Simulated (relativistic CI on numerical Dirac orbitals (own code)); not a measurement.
# Mc XVII (Mc¹⁶⁺): levels and lines

Aim: the low levels of Mc¹⁶⁺, their labels and the strongest lines; runs with one setting changed show what the result hangs on.

The numbers are computed with relativistic CI on numerical Dirac orbitals (own code) version 4 (Dirac-Coulomb-Breit CI, KLI orbitals optimised for each configuration, model QED (radiative potential, 1s self-energy scaled to tabulated hydrogen-like ionisation energies)), except any that are marked as measured or tabulated.

## 1. The atom as given

```
ion                       : Mc¹⁶⁺ (Mc XVII)
nuclear charge            : 115
electrons                 : 99
isotope                   : A = 290
first configuration typed : [Rn] 5f13
```

Outer shells as boxes (Hund's rule):

first configuration typed
```
[Rn] core
5f [↑↓][↑↓][↑↓][↑↓][↑↓][↑↓][↑ ]
```

## 2. The main run

Input settings:

```ini
atom Mc  Z=115  charge=16  electrons=99
nucleus A=290  rms_radius_fm=6.1036
hamiltonian dirac-coulomb  breit=on  qed=on  c_scale=1
orbitals kli  potential=per-configuration
slater_scale 1
correlation none
mixing on
configurations
  [Rn] 5f13
  [Xe] 4f14 5d10 5f14 6s2 6p5
  [Xe] 4f14 5d10 5f13 6s2 6p5 6d
  [Xe] 4f14 5d10 5f14 6s 6p6
  [Xe] 4f14 5d10 5f13 6s2 6p5 6f
  [Xe] 4f14 5d10 5f13 6s 6p6 6d
  [Rn] 5f12 5g
  [Xe] 4f14 5d10 5f13 6s2 6p5 7s
  [Rn] 5f12 6d
  [Xe] 4f14 5d9 5f14 6s2 6p6
  [Xe] 4f14 5d10 5f13 6s2 6p5 6g
end
```

Launch:

```sh
> python run_levels.py task.json out
```

One command runs all members of the session, one after another, from task.json.

Main fields of the result record, rounded:

```text
status: converged
levels [i, E_cm, J2, conf, term, w_term, jj, w_jj, g, tau_s]:
  - [0, 0, 3, "5d10 5f14 6s2 6p5", "2P*", 0.9996, "6p3/2^3", 0.9996, 1.333, "-"]
  - [1, 438566.98, 7, "5d10 5f13 6s2 6p6", "2F*", 0.9996, "5f7/2^7", 0.9996, 1.14, 9.718e-06]
  - [2, 503146.95, 5, "5d10 5f13 6s2 6p6", "2F*", 0.9996, "5f5/2^5 5f7/2^8", 0.9996, 0.854, 2.227e-05]
  - [3, 559915.3, 1, "5d10 5f14 6s2 6p5", "2P*", 0.9987, "6p1/2 6p3/2^4", 0.9987, 0.6635, 2.146e-07]
  - [4, 909997.52, 7, "5d10 5f13 6s2 6p5 6d", "4D", 0.5217, "5f7/2^7 6p3/2^3 6d3/2", 0.9827, 1.272, 1.278e-08]
  - [5, 922216.63, 5, "5d10 5f13 6s2 6p5 6d", "4P", 0.4346, "5f7/2^7 6p3/2^3 6d3/2", 0.9655, 1.371, 6.55e-10]
  - [6, 923146.69, 7, "5d10 5f13 6s2 6p5 6d", "4D", 0.3231, "5f7/2^7 6p3/2^3 6d3/2", 0.938, 1.139, 1.936e-09]
  - [7, 925310.18, 9, "5d10 5f13 6s2 6p5 6d", "4G", 0.344, "5f7/2^7 6p3/2^3 6d3/2", 0.9469, 1.095, 7.975e-10]
  - [8, 927091.32, 3, "5d10 5f13 6s2 6p5 6d", "2P", 0.3877, "5f7/2^7 6p3/2^3 6d3/2", 0.9833, 1.381, 1.192e-09]
  - [9, 932145.58, 11, "5d10 5f13 6s2 6p5 6d", "2H", 0.378, "5f7/2^7 6p3/2^3 6d3/2", 0.9823, 1.081, 0.1616]
  - [10, 932326.12, 5, "5d10 5f13 6s2 6p5 6d", "2F", 0.2985, "5f7/2^7 6p3/2^3 6d3/2", 0.9502, 1.122, 1.552e-09]
  - [11, 933768.5, 1, "5d10 5f13 6s2 6p5 6d", "2S", 0.3184, "5f7/2^7 6p3/2^3 6d3/2", 0.6626, 1.675, 7.312e-12]
  - [12, 934449.14, 7, "5d10 5f13 6s2 6p5 6d", "4D", 0.2821, "5f7/2^7 6p3/2^3 6d3/2", 0.9647, 1.169, 6.873e-09]
  - [13, 935456.63, 13, "5d10 5f13 6s2 6p5 6d", "2I", 0.5064, "5f7/2^7 6p3/2^3 6d3/2", 0.9922, 1.104, 0.1191]
  - [14, 939522.93, 9, "5d10 5f13 6s2 6p5 6d", "2G", 0.3037, "5f7/2^7 6p3/2^3 6d3/2", 0.971, 1.098, 1.442e-07]
  - [15, 943222.43, 9, "5d10 5f13 6s2 6p5 6d", "4F", 0.459, "5f7/2^7 6p3/2^3 6d3/2", 0.9732, 1.207, 1.722e-07]
  - [16, 949239.43, 11, "5d10 5f13 6s2 6p5 6d", "4G", 0.3436, "5f7/2^7 6p3/2^3 6d3/2", 0.9863, 1.158, 0.01671]
  - [17, 954908.36, 7, "5d10 5f13 6s2 6p5 6d", "2G", 0.4893, "5f7/2^7 6p3/2^3 6d3/2", 0.9678, 0.9937, 1.7e-08]
  - [18, 960460.34, 3, "5d10 5f13 6s2 6p5 6d", "2D", 0.3949, "5f7/2^7 6p3/2^3 6d3/2", 0.9848, 1.005, 1.666e-07]
  - [19, 964506.82, 5, "5d10 5f13 6s2 6p5 6d", "2F", 0.4425, "5f7/2^7 6p3/2^3 6d3/2", 0.9627, 0.9494, 5.529e-09]
  - [20, 967422.06, 1, "5d10 5f14 6s 6p6", "2S", 0.5593, "6s", 0.5593, 1.558, 3.989e-12]
  - [21, 978108.2, 5, "5d10 5f13 6s2 6p5 6d", "4G", 0.5307, "5f5/2^5 5f7/2^8 6p3/2^3 6d3/2", 0.982, 0.7847, 6.574e-10]
  - [22, 985781.13, 15, "5d10 5f13 6s2 6p5 6d", "4I", 0.9996, "5f7/2^7 6p3/2^3 6d5/2", 0.9996, 1.199, 0.0006422]
  - [23, 987189.41, 3, "5d10 5f13 6s2 6p5 6d", "4D", 0.3361, "5f5/2^5 5f7/2^8 6p3/2^3 6d3/2", 0.6759, 1.14, 7.781e-10]
  - [24, 989693.73, 7, "5d10 5f13 6s2 6p5 6d", "4G", 0.3517, "5f5/2^5 5f7/2^8 6p3/2^3 6d3/2", 0.9467, 0.8944, 7.382e-10]
  - "... 175 more rows left out ..."
lines, the strongest and those to the lowest levels [upper, lower, type, S_au, A_per_s, branching]:
  - [1, 0, "E2", 0.453, 1.029e+05, 1]
  - [2, 0, "E2", 0.06774, 4.077e+04, 0.9079]
  - [2, 1, "M1", 3.415, 4135, 0.09207]
  - [3, 0, "M1", 1.063, 2.516e+06, 0.5399]
  - [3, 0, "E2", 0.6959, 2.144e+06, 0.4601]
  - [27, 1, "M2", 0.001304, 627.8, 0.1744]
  - [64, 1, "E1", 3.734, 1.846e+11, 1]
  - [67, 1, "E1", 4.146, 2.657e+11, 0.9989]
  - [77, 2, "E1", 4.551, 2.831e+11, 0.9972]
  - [83, 1, "E1", 1.709, 2.458e+11, 0.9971]
  - [84, 1, "E1", 1.963, 2.299e+11, 1]
  - [93, 2, "E1", 1.537, 2.305e+11, 0.9938]
  - [138, 1, "E1", 0.9234, 2.769e+11, 1]
  - [177, 1, "E1", 2.329, 6.465e+11, 1]
  - [178, 1, "E1", 1.566, 7.29e+11, 0.9677]
  - [185, 1, "E1", 1.667, 5.956e+11, 0.9817]
  - [192, 1, "E1", 0.7257, 3.516e+11, 0.9162]
  - [196, 1, "E1", 0.6126, 1.79e+11, 1]
n_levels_all: 754
total_energy [Ha]: -50723.394452
configurations [conf, odd, states, E_av_cm, breit_Ha, qed_Ha, corr_Ha]:
  - ["5d10 5f13 6s2 6p6", 1, 14, 466788, 88.8, 62.67, "-"]
  - ["5d10 5f14 6s2 6p5", 1, 6, 187757, 88.78, 62.66, "-"]
  - ["5d10 5f13 6s2 6p5 6d", 0, 840, 1.20358e+06, 88.79, 62.66, "-"]
  - ["5d10 5f14 6s 6p6", 0, 2, 972957, 88.77, 62.64, "-"]
  - ["5d10 5f13 6s2 6p5 6f", 1, 1176, 1.81526e+06, 88.78, 62.66, "-"]
  - ["5d10 5f13 6s 6p6 6d", 1, 280, 1.9971e+06, 88.78, 62.65, "-"]
  - ["5d10 5f12 6s2 6p6 5g", 0, 1638, 2.09108e+06, 88.8, 62.67, "-"]
  - ["5d10 5f13 6s2 6p5 7s", 0, 168, 1.48446e+06, 88.79, 62.67, "-"]
  - ["5d10 5f12 6s2 6p6 6d", 0, 910, 1.51067e+06, 88.81, 62.67, "-"]
  - ["5d9 5f14 6s2 6p6", 0, 10, 2.36897e+06, 88.78, 62.67, "-"]
  - ["5d10 5f13 6s2 6p5 6g", 0, 1512, 2.32953e+06, 88.78, 62.66, "-"]
radial 5d10 5f13 6s2 6p6 [Ha, bohr]: {"<r^-3>(5f)": 40.517, "<r^1>(5f)": 0.63708, "<r^2>(5f)": 0.46532, "<r^4>(5f)": 0.33446, "<r^6>(5f)": 0.34345, "zeta(5f)": 0.083813}
radial 5d10 5f14 6s2 6p5 [Ha, bohr]: {"<r^-3>(6p)": 523.95, "<r^1>(6p)": 0.97907, "<r^2>(6p)": 1.069, "<r^4>(6p)": 1.5798, "zeta(6p)": 1.7056}
```

Run time: 2.4 s. Hardware: 1 thread of Arm Neoverse N1, shared host.

Lowest levels:

```
                                              level  energy (cm⁻¹)  LS purity (%)  jj purity (%)  radiative lifetime (s)
                                         6p5 2P°3/2            0.0            100            100                       -
                                5f13 6s2 6p6 2F°7/2         438567            100            100                 9.7e-06
                                5f13 6s2 6p6 2F°5/2         503147            100            100                 2.2e-05
                                         6p5 2P°1/2         559915            100            100                 2.1e-07
      5f13 6s2 6p5 6d [5f7/2^7 6p3/2^3 6d3/2] J=7/2         909998             52             98                 1.3e-08
      5f13 6s2 6p5 6d [5f7/2^7 6p3/2^3 6d3/2] J=5/2         922217             43             97                 6.5e-10
 5f13 6s2 6p5 6d [5f7/2^7 6p3/2^3 6d3/2] J=7/2 (ii)         923147             32             94                 1.9e-09
      5f13 6s2 6p5 6d [5f7/2^7 6p3/2^3 6d3/2] J=9/2         925310             34             95                   8e-10
      5f13 6s2 6p5 6d [5f7/2^7 6p3/2^3 6d3/2] J=3/2         927091             39             98                 1.2e-09
     5f13 6s2 6p5 6d [5f7/2^7 6p3/2^3 6d3/2] J=11/2         932146             38             98                    0.16
 5f13 6s2 6p5 6d [5f7/2^7 6p3/2^3 6d3/2] J=5/2 (ii)         932326             30             95                 1.6e-09
      5f13 6s2 6p5 6d [5f7/2^7 6p3/2^3 6d3/2] J=1/2         933769             32             66                 7.3e-12
5f13 6s2 6p5 6d [5f7/2^7 6p3/2^3 6d3/2] J=7/2 (iii)         934449             28             96                 6.9e-09
     5f13 6s2 6p5 6d [5f7/2^7 6p3/2^3 6d3/2] J=13/2         935457             51             99                    0.12
```

Where the configurations lie:

```
  configuration  levels among the lowest 60  parity  lowest (eV)  highest (eV)
            6p5                           2     odd         0.00         69.42
   5f13 6s2 6p6                           2     odd        54.38         62.38
5f13 6s2 6p5 6d                          55    even       112.83        130.87
         6s 6p6                           1    even       119.95        119.95
```

Strongest E1 lines among the lowest 200 of 754 levels, by gA:

```
                                                     upper                lower  wavelength (nm)   A (1/s)
  5f13 6s2 6p5 6d [5f7/2^7 6p1/2 6p3/2^4 6d3/2] J=9/2 (ii)  5f13 6s2 6p6 2F°7/2            9.004  6.46e+11
  5f13 6s2 6p5 6d [5f7/2^7 6p1/2 6p3/2^4 6d3/2] J=7/2 (ii)  5f13 6s2 6p6 2F°7/2            8.915  5.96e+11
            5f12 6s2 6p6 6d 2F5/2 + 5f13 6s2 6p5 6d 2D (v)  5f13 6s2 6p6 2F°7/2            8.985  7.29e+11
           5f13 6s2 6p5 7s [5f7/2^7 6p3/2^3 7s] J=9/2 (ii)  5f13 6s2 6p6 2F°7/2            12.01   2.3e+11
5f13 6s2 6p5 6d [5f5/2^5 5f7/2^8 6p3/2^3 6d5/2] J=7/2 (iv)  5f13 6s2 6p6 2F°5/2            15.97  2.83e+11
                                5f12 6s2 6p6 6d 2F7/2 (iv)  5f13 6s2 6p6 2F°7/2            9.453  2.77e+11
        5f13 6s2 6p5 6d [5f7/2^7 6p3/2^3 6d5/2] J=7/2 (iv)  5f13 6s2 6p6 2F°7/2            15.81  2.66e+11
         5f12 6s2 6p6 6d [5f5/2^5 5f7/2^7 6d5/2] J=5/2 (v)  5f13 6s2 6p6 2F°7/2            8.866  3.52e+11
           5f13 6s2 6p5 7s [5f7/2^7 6p3/2^3 7s] J=7/2 (ii)  5f13 6s2 6p6 2F°7/2            12.08  2.46e+11
                           5f13 6s2 6p5 6d 2G9/2 + 4G (vi)  5f13 6s2 6p6 2F°7/2            16.00  1.85e+11
```

(Part 1 of 2 ends here.)
